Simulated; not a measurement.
# SiIrRu3: what a guessed cell relaxes into, part 2 of 4

The task: take a trial cell of SiIrRu3 to zero force and stress.

DFT PBE, scalar-relativistic, plane waves, PAW. Earlier steps stand in the parts before.

## (3) Rough relaxation on the coarse mesh

Contents of input.yaml:

```yaml
crystal:
  lattice:
    - [4.09075096, 0.0, 0.0]
    - [0.0, 4.09075096, 0.0]
    - [0.0, 0.0, 4.09075096]
  atoms:
    - { symbol: Si, position: [0.0, 0.0, 0.0] }
    - { symbol: Ru, position: [0.5, 0.0, 0.0] }
    - { symbol: Ru, position: [0.0, 0.5, 0.0] }
    - { symbol: Ru, position: [0.0, 0.0, 0.5] }
    - { symbol: Ir, position: [0.5, 0.5, 0.5] }
basis:
  ecutwfc: 420
kpoints:
  mp_grid: { grid: [4, 4, 4] }
hamiltonian:
  xc: pbe
scf:
  occupations: { method: gaussian, width: 0.1 }
  lower_state_search: "off"
output:
  forces: true
  stress: true
  eigenvalues: true
relax:
  adjacent_minimum: "off"
  f_tol: 0.04
  max_steps: 70
  cell: { stress_tol: 0.4 }
```

On the command line:

```bash
$ dft run input.yaml --threads 1 --pin off --max-ram 2560MiB --backend cpu --events-out ev --progress --plain --runs-dir out
```

What it wrote:

```text
Warning: RAYON_NUM_THREADS=1 ignored (pool sized by the plan → 1); use --threads N
Engine: dft, x86_64-unknown-linux-gnu
Pseudopotentials: kind: paw
Pseudopotential: Si, paw, valence charge 4, recommended cutoff 420 eV (normal), Si.paw
Pseudopotential: Ru, paw, valence charge 16, recommended cutoff 420 eV (normal), Ru.paw
Pseudopotential: Ir, paw, valence charge 17, recommended cutoff 420 eV (normal), Ir.paw
Functional definition: PBE
  parameter kappa = 0.804
  parameter beta = 0.06672455060314922
  exchange = pbe_x(kappa = kappa, mu = beta*pi^2/3)
  correlation = pbe_c(beta = beta)
Crystal: 5 atoms, lattice volume = 68.456 Å³
Basis set: ecut = 420 eV, 1357 PW (Γ), exchange–correlation on 60×60×60 points (8 copies of the dense FFT grid, shifted against one another)
Bands: 42, of which v1, the nominal top of the filled ones, is band 35 counted from 1 (34 counted from 0)
Symmetry: 48 space group operations
Space group: Pm-3m (ITA 221), of the structure as read, at distance tolerance 4.1e-5 Å
k-points: 10 of 64
Non-local potential: Si, projectors of the file, l = 0: 2, l = 1: 2, l = 2: 2
Non-local potential: Ru, projectors of the file, l = 0: 3, l = 1: 2, l = 2: 2, l = 3: 1
Non-local potential: Ir, projectors of the file, l = 0: 3, l = 1: 2, l = 2: 2, l = 3: 1
PAW form: soft (Blöchl's): semilocal exchange-correlation on the pseudo side does not see the compensation charge
PAW one-centre angular grid: Si, 110 points (default); XC on 64 Gauss nodes
PAW one-centre angular grid: Ru, 590 points (default); XC on 64 Gauss nodes
PAW one-centre angular grid: Ir, 590 points (default); XC on 64 Gauss nodes
Initial density: superposition of atomic densities (neutral atoms: chi_scale 0, normalization atom), corrected by the library's trained network
Initial wavefunctions: pseudopotential atomic-orbital guess
Functional: x = pbe(κ = 0.804, μ = 0.2195149727645171), c = pbe(β = 0.06672455060314922)
SCF iter   1: F=—  HF=-30200.971208 eV  |F-HF|=—  |Δ(HF+E_count)|=         —  Δρ=1.61e-2  dr2=1.03e-1  ethr=1.77e-3  ⟨swp⟩=6.0  Hψ=1584  notcnv=0
preconditioner: auto → Kerker (q_TF=auto, 2.732 Å⁻¹)  [metal: Δε(μ)=0.031 eV  Ē_g=6.296 eV  σ=0.100 eV  W_gap=0.17  n_scr=26 (ndim 8)  ℏωp=27.3 eV  f_vac=0.000  D(μ)=9.47/eV (n_scr^D=146)]
SCF iter   2: F=—  HF=-30200.947540 eV  |F-HF|=—  |Δ(HF+E_count)|=   2.37e-2  Δρ=7.04e-3  dr2=3.19e-2  ethr=1.49e-4  ⟨swp⟩=1.0  Hψ=500  notcnv=0
SCF iter   3: F=—  HF=-30200.939417 eV  |F-HF|=—  |Δ(HF+E_count)|=   8.12e-3  Δρ=1.84e-3  dr2=1.95e-3  ethr=4.62e-5  ⟨swp⟩=2.4  Hψ=629  notcnv=0
SCF iter   4: F=—  HF=-30200.939053 eV  |F-HF|=—  |Δ(HF+E_count)|=   3.64e-4  Δρ=3.78e-4  dr2=1.24e-4  ethr=2.82e-6  ⟨swp⟩=2.1  Hψ=571  notcnv=0
SCF iter   5: F=—  HF=-30200.939022 eV  |F-HF|=—  |Δ(HF+E_count)|=   3.09e-5  Δρ=7.06e-5  dr2=2.29e-6  ethr=1.79e-7  ⟨swp⟩=2.0  Hψ=676  notcnv=0
SCF iter   6: F=—  HF=-30200.938971 eV  |F-HF|=—  |Δ(HF+E_count)|=   5.12e-5  Δρ=1.34e-5  dr2=6.64e-8  ethr=1.45e-10  ⟨swp⟩=7.5  Hψ=1990  notcnv=0
SCF iter   7: F=-30200.938971 eV  HF=-30200.938971 eV  |F-HF|=1.08e-9  |Δ(HF+E_count)|=   2.35e-9  Δρ=2.53e-6  dr2=3.30e-9  ethr=9.62e-11  ⟨swp⟩=2.0  Hψ=1499  notcnv=0
SCF 1 converged in 7 iterations: F = -30200.938971 eV  dr2 = 3.30e-9
relax step   1: F+E_penalty+E_count = -30200.93897116 eV  Δ(F+E_penalty+E_count) = +0.000e0 eV  max|allowed force component| = 1.930e-29 eV/Å  Δτ_max = 0.0000 Å  P = +40.454 GPa  Ω = 68.456 Å³  (7 SCF iters, dr2 threshold 1.00e-7 eV, accepted)
Crystal: 5 atoms, lattice volume = 78.963 Å³
Basis set: ecut = 420 eV, 1551 PW (Γ), exchange–correlation on 60×60×60 points (8 copies of the dense FFT grid, shifted against one another)
Initial density: handed on by an earlier stage of this run
Initial wavefunctions: those handed on with the density
iter 1 solved again at ethr=1.01e-3 eV; its pass at ethr=3.10e-3 eV (dr2=6.99e-1 eV) is discarded
SCF iter   1: F=—  HF=-30202.300502 eV  |F-HF|=—  |Δ(HF+E_count)|=         —  Δρ=2.15e-2  dr2=6.99e-1  ethr=1.01e-3  ⟨swp⟩=1.0  Hψ=2157  notcnv=0
preconditioner: auto → Kerker (q_TF=auto, 2.668 Å⁻¹)  [metal: Δε(μ)=0.019 eV  Ē_g=5.278 eV  σ=0.100 eV  W_gap=0.11  n_scr=26 (ndim 8)  ℏωp=25.4 eV  f_vac=0.000  D(μ)=11.93/eV (n_scr^D=178)]
SCF iter   2: F=—  HF=-30202.198584 eV  |F-HF|=—  |Δ(HF+E_count)|=   1.02e-1  Δρ=1.12e-2  dr2=2.33e-1  ethr=1.01e-3  ⟨swp⟩=2.0  Hψ=472  notcnv=0
SCF iter   3: F=—  HF=-30202.156361 eV  |F-HF|=—  |Δ(HF+E_count)|=   4.22e-2  Δρ=1.97e-3  dr2=5.32e-3  ethr=3.38e-4  ⟨swp⟩=2.0  Hψ=654  notcnv=0  defer=2
SCF iter   4: F=—  HF=-30202.155156 eV  |F-HF|=—  |Δ(HF+E_count)|=   1.20e-3  Δρ=3.30e-4  dr2=1.22e-4  ethr=7.72e-6  ⟨swp⟩=2.0  Hψ=588  notcnv=0  defer=2
SCF iter   5: F=—  HF=-30202.155243 eV  |F-HF|=—  |Δ(HF+E_count)|=   8.65e-5  Δρ=8.34e-5  dr2=5.61e-6  ethr=1.77e-7  ⟨swp⟩=2.0  Hψ=569  notcnv=0  defer=2
SCF iter   6: F=-30202.155242 eV  HF=-30202.155242 eV  |F-HF|=5.54e-8  |Δ(HF+E_count)|=   6.51e-7  Δρ=2.21e-5  dr2=3.82e-7  ethr=7.25e-10  ⟨swp⟩=7.9  Hψ=1802  notcnv=0
SCF 2 converged in 6 iterations: F = -30202.155242 eV  dr2 = 3.82e-7
relax step   2: F+E_penalty+E_count = -30202.15524219 eV  Δ(F+E_penalty+E_count) = -1.216e0 eV  max|allowed force component| = 6.016e-29 eV/Å  Δτ_max = 0.0000 Å  P = +1.698 GPa  Ω = 78.963 Å³  energy of the carried Pulay correction = -4.346e-3 eV  (6 SCF iters, dr2 threshold 5.00e-7 eV, accepted)
Crystal: 5 atoms, lattice volume = 79.497 Å³
iter 1 solved again at ethr=1.64e-6 eV; its pass at ethr=3.10e-3 eV (dr2=1.13e-3 eV) is discarded
SCF iter   1: F=—  HF=-30202.158690 eV  |F-HF|=—  |Δ(HF+E_count)|=         —  Δρ=9.70e-4  dr2=1.26e-3  ethr=1.64e-6  ⟨swp⟩=2.3  Hψ=1738  notcnv=0
preconditioner: auto → Kerker (q_TF=auto, 2.665 Å⁻¹)  [metal: Δε(μ)=0.005 eV  Ē_g=5.265 eV  σ=0.100 eV  W_gap=0.03  n_scr=26 (ndim 8)  ℏωp=25.3 eV  f_vac=0.000  D(μ)=12.09/eV (n_scr^D=178)]
SCF iter   2: F=—  HF=-30202.158478 eV  |F-HF|=—  |Δ(HF+E_count)|=   2.12e-4  Δρ=4.90e-4  dr2=4.03e-4  ethr=1.64e-6  ⟨swp⟩=1.1  Hψ=422  notcnv=0
SCF iter   3: F=—  HF=-30202.158516 eV  |F-HF|=—  |Δ(HF+E_count)|=   3.80e-5  Δρ=9.32e-5  dr2=1.26e-5  ethr=5.85e-7  ⟨swp⟩=2.1  Hψ=539  notcnv=0
iter 4 did not close the SCF: its close was put off for the readings that it lacked (scf_convergence_deferred on its scf_iter line)
SCF iter   4: F=-30202.158514 eV  HF=-30202.158514 eV  |F-HF|=1.13e-7  |Δ(HF+E_count)|=   2.36e-6  Δρ=1.42e-5  dr2=2.00e-7  ethr=1.82e-8  ⟨swp⟩=2.0  Hψ=560  notcnv=0
iter 5 did not close the SCF: its close was put off for the readings that it lacked (scf_convergence_deferred on its scf_iter line)
SCF iter   5: F=-30202.158514 eV  HF=-30202.158514 eV  |F-HF|=1.98e-9  |Δ(HF+E_count)|=   2.11e-8  Δρ=3.18e-6  dr2=7.21e-9  ethr=2.90e-10  ⟨swp⟩=2.0  Hψ=598  notcnv=0
SCF iter   6: F=-30202.158514 eV  HF=-30202.158514 eV  |F-HF|=1.71e-10  |Δ(HF+E_count)|=  5.46e-10  Δρ=8.62e-7  dr2=7.25e-10  ethr=1.04e-11  ⟨swp⟩=1.5  Hψ=1188  notcnv=0
SCF 3 converged in 6 iterations: F = -30202.158514 eV  dr2 = 7.25e-10
relax step   3: F+E_penalty+E_count = -30202.15851366 eV  Δ(F+E_penalty+E_count) = -3.271e-3 eV  max|allowed force component| = 8.015e-29 eV/Å  Δτ_max = 0.0000 Å  P = +0.394 GPa  Ω = 79.497 Å³  energy of the carried Pulay correction = -4.551e-3 eV  (6 SCF iters, dr2 threshold 5.00e-7 eV, accepted)
Initial wavefunctions: pseudopotential atomic-orbital guess (no wavefunctions were taken with the density)
iter 1 solved again at ethr=2.30e-7 eV; its pass at ethr=3.10e-3 eV (dr2=1.59e-4 eV) is discarded
SCF iter   1: F=—  HF=-30202.163114 eV  |F-HF|=—  |Δ(HF+E_count)|=         —  Δρ=6.76e-4  dr2=1.28e-5  ethr=2.30e-7  ⟨swp⟩=3.1  Hψ=2573  notcnv=0
preconditioner: auto → Kerker (q_TF=auto, 2.665 Å⁻¹)  [metal: Δε(μ)=0.009 eV  Ē_g=5.266 eV  σ=0.100 eV  W_gap=0.05  n_scr=26 (ndim 8)  ℏωp=25.3 eV  f_vac=0.000  D(μ)=12.05/eV (n_scr^D=178)]
SCF iter   2: F=—  HF=-30202.163895 eV  |F-HF|=—  |Δ(HF+E_count)|=   7.81e-4  Δρ=3.46e-4  dr2=3.49e-6  ethr=1.86e-8  ⟨swp⟩=1.0  Hψ=420  notcnv=0
SCF iter   3: F=—  HF=-30202.164118 eV  |F-HF|=—  |Δ(HF+E_count)|=   2.23e-4  Δρ=8.79e-6  dr2=1.25e-8  ethr=5.05e-9  ⟨swp⟩=2.0  Hψ=723  notcnv=0
iter 4 did not close the SCF: its close was put off for the readings that it lacked (scf_convergence_deferred on its scf_iter line)
SCF iter   4: F=-30202.164118 eV  HF=-30202.164118 eV  |F-HF|=2.91e-9  |Δ(HF+E_count)|=   2.10e-8  Δρ=2.22e-6  dr2=1.24e-9  ethr=1.81e-11  ⟨swp⟩=2.8  Hψ=633  notcnv=0
iter 5 did not close the SCF: its close was put off for the readings that it lacked (scf_convergence_deferred on its scf_iter line)
SCF iter   5: F=-30202.164118 eV  HF=-30202.164118 eV  |F-HF|=2.91e-11  |Δ(HF+E_count)|=   3.11e-9  Δρ=2.72e-7  dr2=6.64e-11  ethr=1.79e-12  ⟨swp⟩=2.5  Hψ=650  notcnv=0
SCF iter   6: F=-30202.164118 eV  HF=-30202.164118 eV  |F-HF|=7.28e-12  |Δ(HF+E_count)|=  7.28e-12  Δρ=9.00e-8  dr2=6.81e-12  ethr=1.00e-12  ⟨swp⟩=2.0  Hψ=1060  notcnv=0
SCF 4 converged in 6 iterations: F = -30202.164118 eV  dr2 = 6.81e-12
relax step   4: F+E_penalty+E_count = -30202.16411837 eV  Δ(F+E_penalty+E_count) = -5.605e-3 eV  max|allowed force component| = 9.887e-29 eV/Å  Δτ_max = 0.0000 Å  P = +0.501 GPa  Ω = 79.497 Å³  stress off target by 5.01e-1 GPa  SCF on the basis re-selected at this cell (its energy is not comparable with the rows above)  (6 SCF iters)
basis re-selected at this cell: Δ(F+E_penalty+E_count) = -5.605e-3 eV, ΔP = +0.106 GPa vs the last step (what re-selecting the basis moved, of the pressure what is left beyond the Pulay correction that the steps carried, after the strain that the cell walked since its last selection, with what the two solves' SCF thresholds leave and, on support functions, any second-order correction that the steps lacked; it is no measure of the basis error at this ecutwfc). This SCF's stress stands 5.01e-1 GPa from its target on what of the cell is left free (relax.cell.stress_tol is 4.00e-1 GPa) and its largest allowed force component is 9.89e-29 eV/Å (relax.f_tol is 4.00e-2 eV/Å): not within both, so this SCF does not close the relaxation
Crystal: 5 atoms, lattice volume = 79.705 Å³
iter 1 solved again at ethr=2.36e-7 eV; its pass at ethr=3.10e-3 eV (dr2=1.63e-4 eV) is discarded
SCF iter   1: F=—  HF=-30202.164302 eV  |F-HF|=—  |Δ(HF+E_count)|=         —  Δρ=3.74e-4  dr2=1.87e-4  ethr=2.36e-7  ⟨swp⟩=2.5  Hψ=1700  notcnv=0
preconditioner: auto → Kerker (q_TF=auto, 2.663 Å⁻¹)  [metal: Δε(μ)=0.007 eV  Ē_g=5.249 eV  σ=0.100 eV  W_gap=0.04  n_scr=26 (ndim 8)  ℏωp=25.3 eV  f_vac=0.000  D(μ)=12.06/eV (n_scr^D=178)]
SCF iter   2: F=—  HF=-30202.164395 eV  |F-HF|=—  |Δ(HF+E_count)|=   9.29e-5  Δρ=1.85e-4  dr2=5.80e-5  ethr=2.36e-7  ⟨swp⟩=1.2  Hψ=424  notcnv=0
SCF iter   3: F=—  HF=-30202.164383 eV  |F-HF|=—  |Δ(HF+E_count)|=   1.19e-5  Δρ=3.80e-5  dr2=2.22e-6  ethr=8.41e-8  ⟨swp⟩=2.0  Hψ=520  notcnv=0
iter 4 did not close the SCF: its close was put off for the readings that it lacked (scf_convergence_deferred on its scf_iter line)
SCF iter   4: F=-30202.164382 eV  HF=-30202.164382 eV  |F-HF|=1.55e-8  |Δ(HF+E_count)|=   4.35e-7  Δρ=5.69e-6  dr2=2.73e-8  ethr=3.22e-9  ⟨swp⟩=2.1  Hψ=566  notcnv=0
iter 5 did not close the SCF: its close was put off for the readings that it lacked (scf_convergence_deferred on its scf_iter line)
SCF iter   5: F=-30202.164382 eV  HF=-30202.164382 eV  |F-HF|=4.33e-10  |Δ(HF+E_count)|=   2.62e-9  Δρ=1.36e-6  dr2=1.11e-9  ethr=3.95e-11  ⟨swp⟩=2.0  Hψ=721  notcnv=0
SCF iter   6: F=-30202.164382 eV  HF=-30202.164382 eV  |F-HF|=2.91e-11  |Δ(HF+E_count)|=  1.27e-10  Δρ=3.42e-7  dr2=1.06e-10  ethr=1.61e-12  ⟨swp⟩=1.0  Hψ=1159  notcnv=0
SCF 5 converged in 6 iterations: F = -30202.164382 eV  dr2 = 1.06e-10
relax step   5: F+E_penalty+E_count = -30202.16438247 eV  Δ(F+E_penalty+E_count) = -2.641e-4 eV  max|allowed force component| = 2.449e-29 eV/Å  Δτ_max = 0.0000 Å  P = +0.017 GPa  Ω = 79.705 Å³  energy of the carried Pulay correction = -6.974e-5 eV  (6 SCF iters, dr2 threshold 5.00e-7 eV, accepted)
iter 1 solved again at ethr=2.24e-7 eV; its pass at ethr=3.10e-3 eV (dr2=1.55e-4 eV) is discarded
SCF iter   1: F=—  HF=-30202.164294 eV  |F-HF|=—  |Δ(HF+E_count)|=         —  Δρ=5.34e-6  dr2=1.32e-8  ethr=2.24e-7  ⟨swp⟩=3.1  Hψ=2571  notcnv=0
eigensolver tolerance schedule: the retry pair's looser diagonalisation over-reported the residual by 11707.62 of it (diagonalisation noise at 5.49 of the residual, at the tolerance the schedule requests for it); recorded, not acted on — ethr = c·dr2/N_el stays at c = 1.0e-1
preconditioner: auto → Kerker (q_TF=auto, 2.663 Å⁻¹)  [metal: Δε(μ)=0.009 eV  Ē_g=5.249 eV  σ=0.100 eV  W_gap=0.05  n_scr=26 (ndim 8)  ℏωp=25.3 eV  f_vac=0.000  D(μ)=12.04/eV (n_scr^D=178)]
SCF iter   2: F=—  HF=-30202.164425 eV  |F-HF|=—  |Δ(HF+E_count)|=   1.31e-4  Δρ=3.20e-6  dr2=3.21e-9  ethr=1.91e-11  ⟨swp⟩=3.1  Hψ=1054  notcnv=0
iter 3 did not close the SCF: its close was put off for the readings that it lacked (scf_convergence_deferred on its scf_iter line)
SCF iter   3: F=-30202.164425 eV  HF=-30202.164425 eV  |F-HF|=4.04e-10  |Δ(HF+E_count)|=  1.46e-11  Δρ=2.01e-6  dr2=1.23e-9  ethr=4.65e-12  ⟨swp⟩=1.0  Hψ=420  notcnv=0
iter 4 did not close the SCF: its close was put off for the readings that it lacked (scf_convergence_deferred on its scf_iter line)
SCF iter   4: F=-30202.164425 eV  HF=-30202.164425 eV  |F-HF|=2.91e-11  |Δ(HF+E_count)|=  6.91e-11  Δρ=2.83e-7  dr2=5.81e-11  ethr=1.78e-12  ⟨swp⟩=2.6  Hψ=702  notcnv=0
iter 5 did not close the SCF: its close was put off for the readings that it lacked (scf_convergence_deferred on its scf_iter line)
SCF iter   5: F=-30202.164425 eV  HF=-30202.164425 eV  |F-HF|=0.00e0  |Δ(HF+E_count)|=  7.28e-12  Δρ=1.04e-7  dr2=1.09e-11  ethr=1.00e-12  ⟨swp⟩=1.0  Hψ=420  notcnv=0
iter 6 did not close the SCF: its close was put off for the readings that it lacked (scf_convergence_deferred on its scf_iter line)
SCF iter   6: F=-30202.164425 eV  HF=-30202.164425 eV  |F-HF|=0.00e0  |Δ(HF+E_count)|=  3.64e-12  Δρ=4.38e-8  dr2=1.53e-12  ethr=1.00e-12  ⟨swp⟩=1.0  Hψ=420  notcnv=0
SCF iter   7: F=-30202.164425 eV  HF=-30202.164425 eV  |F-HF|=0.00e0  |Δ(HF+E_count)|=  3.64e-12  Δρ=1.65e-8  dr2=2.07e-13  ethr=1.00e-12  ⟨swp⟩=1.1  Hψ=883  notcnv=0
SCF 6 converged in 7 iterations: F = -30202.164425 eV  dr2 = 2.07e-13
relax step   6: F+E_penalty+E_count = -30202.16442524 eV  Δ(F+E_penalty+E_count) = -4.277e-5 eV  max|allowed force component| = 2.378e-29 eV/Å  Δτ_max = 0.0000 Å  P = +0.016 GPa  Ω = 79.705 Å³  stress off target by 1.61e-2 GPa  SCF on the basis re-selected at this cell (its energy is not comparable with the rows above)  (7 SCF iters)
basis re-selected at this cell: Δ(F+E_penalty+E_count) = -4.277e-5 eV, ΔP = -0.001 GPa vs the last step (what re-selecting the basis moved, of the pressure what is left beyond the Pulay correction that the steps carried, after the strain that the cell walked since its last selection, with what the two solves' SCF thresholds leave and, on support functions, any second-order correction that the steps lacked; it is no measure of the basis error at this ecutwfc). This SCF's stress stands 1.61e-2 GPa from its target on what of the cell is left free (relax.cell.stress_tol is 4.00e-1 GPa) and its largest allowed force component is 2.38e-29 eV/Å (relax.f_tol is 4.00e-2 eV/Å): within both
SCF converged after 7 iterations
Free energy (F): -30202.164425 eV
Harris-Foulkes:  -30202.164425 eV  (|F-HF|=0.00e0)
Internal energy: -30202.104202 eV  (E = F + TS)
E sigma→0 (E₀):  -30202.134314 eV
Entropy (-TS):   -0.060223 eV (-12.045 meV/atom)
Fermi energy:    17.286693 eV
--- Per-component energies (eV) ---
  E_band       = -595.288396
  E_kinetic    = 2209.229378
  E_local      = -6243.478900  (includes V_loc(G=0)·N_el)
  E_nonlocal   = 1138.139227
  E_hartree    = 2132.167332
  E_xc         = -891.820971
  E_vxc        = -1059.989279  (∫ρ·V_xc dr)
  E_paw        = -20121.565785  (= ΣΔE_a)
  E_vpaw       = -903.523091  (= ΣTr[D̂ρ^β])
  E_aug_tail   = -0.000406  (compensation charges beyond the density's cutoff)
  E_ewald      = -8424.774077
  E_smearing   = -0.060223  (= −TS)
  E_closure    = -0.000000  (closes the sum)
  Σ components = -30202.164425   (vs F -30202.164425, Δ=0.00e0)
--- Forces (eV/Å), atoms counted from 1 ---
  atom   1  Si    -0.00000000    -0.00000000    -0.00000000
  atom   2  Ru     0.00000000     0.00000000     0.00000000
  atom   3  Ru    -0.00000000    -0.00000000    -0.00000000
  atom   4  Ru    -0.00000000     0.00000000     0.00000000
  atom   5  Ir    -0.00000000     0.00000000     0.00000000
  max |Σ_I F_I| component: 1.78e-29 eV/Å
--- Stress (GPa, compression-positive) ---
        0.016120       0.000000      -0.000000
        0.000000       0.016120       0.000000
       -0.000000       0.000000       0.016120
  P = ⅓ Tr σ = 0.0161 GPa (0.161 kbar)
--- Band table (eV; the first three rows and the last of 10) ---
  k-point 0: bands = ["-74.3674", "-55.3162", "-55.2799", "-55.2799", "-31.1976", "-31.1976", "-31.1976", "-25.5971", "-25.5971", "-25.5971", "-25.2037", "-25.2037", "-25.2037", "-25.2003", "-25.2003", "-25.2003", "6.2284", "11.3349", "12.6519", "12.6519", "12.6519", "13.1386", "13.1386", "15.0291", "15.0291", "15.0291", "15.3767", "15.3767", "16.4314", "16.4314", "16.4314", "17.4352", "17.4352", "17.8604", "17.8604", "17.8604", "17.9582", "18.2500", "18.2500", "18.2500", "23.4608", "23.5139"]
  k-point 1: bands = ["-74.3674", "-55.3114", "-55.2840", "-55.2799", "-31.1977", "-31.1974", "-31.1974", "-25.5893", "-25.5893", "-25.5880", "-25.2185", "-25.2106", "-25.2106", "-25.2047", "-25.2021", "-25.2021", "6.6951", "11.7408", "12.8710", "12.9249", "12.9249", "13.2825", "13.5130", "13.6466", "14.6927", "15.1850", "15.1850", "15.3647", "15.3647", "15.4252", "16.4220", "17.0703", "17.2827", "17.4204", "17.4204", "17.5961", "17.8613", "18.2520", "19.3175", "19.3175", "22.3998", "23.9305"]
  k-point 2: bands = ["-74.3674", "-55.3041", "-55.2906", "-55.2798", "-31.1978", "-31.1972", "-31.1972", "-25.5812", "-25.5812", "-25.5778", "-25.2378", "-25.2192", "-25.2192", "-25.2057", "-25.2026", "-25.2026", "7.3301", "11.5423", "13.0451", "13.2071", "13.4908", "13.4908", "13.6773", "14.0209", "14.1695", "14.1695", "14.2436", "15.4518", "15.9236", "16.0583", "16.0583", "16.1559", "16.3256", "16.3256", "16.8715", "17.3584", "17.8623", "18.2540", "20.4051", "20.4051", "22.6226", "23.6435"]
  k-point 9: bands = ["-74.3674", "-55.2905", "-55.2905", "-55.2905", "-31.1989", "-31.1989", "-31.1989", "-25.7886", "-25.4699", "-25.4699", "-25.3054", "-25.3054", "-25.3054", "-25.1347", "-25.1347", "-25.1347", "10.5948", "10.6409", "10.6409", "10.6409", "12.6039", "14.0488", "14.0488", "14.0488", "15.1823", "15.1823", "15.1823", "15.3170", "15.3170", "17.3458", "17.3458", "17.3458", "17.3771", "17.3771", "17.3771", "17.7346", "17.7346", "17.7346", "17.9639", "17.9639", "21.5588", "22.0678"]
--- Relaxed structure (4 steps of the walk, 4 accepted, 2 SCFs on fresh bases) ---
  F+E_penalty+E_count = -30202.16442524 eV   max|allowed force component| = 2.378e-29 eV/Å   (the final SCF, on the basis selected at the relaxed cell)
  cell:  # Å, volume = 79.7045 Å³
    - [4.303558160597377, 3.266056197356687e-33, 3.851859888774472e-34]
    - [3.266056197356687e-33, 4.303558160597377, 1.2839532962581572e-34]
    - [5.135813185032629e-34, 1.2839532962581572e-34, 4.303558160597377]
  atoms:
    - { symbol: Si, position: [-1.3339363756426395e-35, -2.4520889235599077e-38, -5.885013421657076e-37] }
    - { symbol: Ru, position: [0.5, -5.1493867441177405e-37, 8.82752013255702e-37] }
    - { symbol: Ru, position: [-6.963932549255367e-36, 0.5, -9.808355705140216e-38] }
    - { symbol: Ru, position: [-2.059754697776939e-36, 1.9371502513880314e-36, 0.5] }
    - { symbol: Ir, position: [0.5, 0.5, 0.5] }
```

Wall time 10 s (1 thread of Intel Xeon Platinum 8488C (Sapphire Rapids), shared host); peak memory 0.43 GiB.

Step by step:

| step | energy from step 1 (eV/cell) | largest force component (eV/Å) | pressure (GPa) | volume (Å³) |
| --- | --- | --- | --- | --- |
| 1 | 0.0000 | 0.0000 | 40.45 | 68.46 |
| 2 | -1.2163 | 0.0000 | 1.70 | 78.96 |
| 3 | -1.2195 | 0.0000 | 0.39 | 79.50 |
| 4 | -1.2251 | 0.0000 | 0.50 | 79.50 |
| 5 | -1.2254 | 0.0000 | 0.02 | 79.70 |
| 6 | -1.2255 | 0.0000 | 0.02 | 79.70 |

Step 1 is the start. Steps 4, 6 each repeat the geometry before them on a plane-wave basis chosen anew, so the energy can jump there without any move.

|  | before | after | change |
| --- | --- | --- | --- |
| a (Å) | 4.091 | 4.304 | +5.2 % |
| b (Å) | 4.091 | 4.304 | +5.2 % |
| c (Å) | 4.091 | 4.304 | +5.2 % |
| volume (Å³/atom) | 13.69 | 15.94 | +16.4 % |
| shortest distance (Å) | 2.045 | 2.152 | +5.2 % |
| space group (0.01 Å) | Pm-3m | Pm-3m | same |

The run keeps the 48 symmetry operations of the start, so it could not have lowered the symmetry.

[end of part 2 of 4]
